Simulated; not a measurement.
# GaB2Sb3: the cost of one run

Program: an electronic-structure code. Level of theory: DFT PBE, scalar-relativistic, plane waves, PAW. These are calculated values, not measurements.

### Step 1. Starting point

The structure is trigonal, space group P3m1 (No. 156). The conventional cell has a = 3.884 Å, b = 3.884 Å, c = 9.513 Å, α = 90.00°, β = 90.00°, γ = 120.00°. Around Ga (site symmetry 3m) lie 4 Sb at 2.38 Å. B (site symmetry 3m) has 4 Sb at 2.38 Å as nearest neighbours. Sb (site symmetry 3m) has 3 Ga at 2.38 Å and 1 B at 2.38 Å as nearest neighbours. Sb (site symmetry 3m) is surrounded by 3 B at 2.38 Å and 1 Ga at 2.38 Å. Sb (site symmetry 3m) is surrounded by 4 B at 2.38 Å.

Coordinates:

```
CELL_PARAMETERS angstrom
3.88379 0.00000 0.00000
-1.94189 3.36346 0.00000
0.00000 0.00000 9.51330
ATOMIC_POSITIONS crystal
Ga 0.33333 0.66667 0.66667
B 0.00000 0.00000 0.00000
B 0.66667 0.33333 0.33333
Sb 0.00000 0.00000 0.75000
Sb 0.33333 0.66667 0.41667
Sb 0.66667 0.33333 0.08333
```

The start is an ordering of an alloy on its end members' structure types: elements ordered on the sites of the GaSb type, B/Ga on Ga (P3m1, No. 156).

### Step 2. A first look at the guess

Contents of input.yaml:

```yaml
crystal:
  lattice:
    - [3.88378932, 0.0, 0.0]
    - [-1.94189466, 3.36346021, 0.0]
    - [0.0, 0.0, 9.5133021]
  atoms:
    - { symbol: Ga, position: [0.33333333, 0.66666667, 0.66666667] }
    - { symbol: B, position: [0.0, 0.0, 0.0] }
    - { symbol: B, position: [0.66666667, 0.33333333, 0.33333333] }
    - { symbol: Sb, position: [0.0, 0.0, 0.75] }
    - { symbol: Sb, position: [0.33333333, 0.66666667, 0.41666667] }
    - { symbol: Sb, position: [0.66666667, 0.33333333, 0.08333333] }
basis:
  ecutwfc: 420
kpoints:
  mp_grid: { grid: [6, 6, 2] }
hamiltonian:
  xc: pbe
scf:
  occupations: { method: gaussian, width: 0.1 }
  lower_state_search: "off"
output:
  forces: true
  stress: true
  eigenvalues: true
```

Command:

```console
> dft run input.yaml --threads 1 --pin off --max-ram 2560MiB --backend cpu --events-out ev --progress --plain --runs-dir out
```

What time and memory should one allow on 1 thread of Intel Xeon Platinum 8488C (Sapphire Rapids), shared host?

About 4.7 s, with a peak of 0.42 GiB.
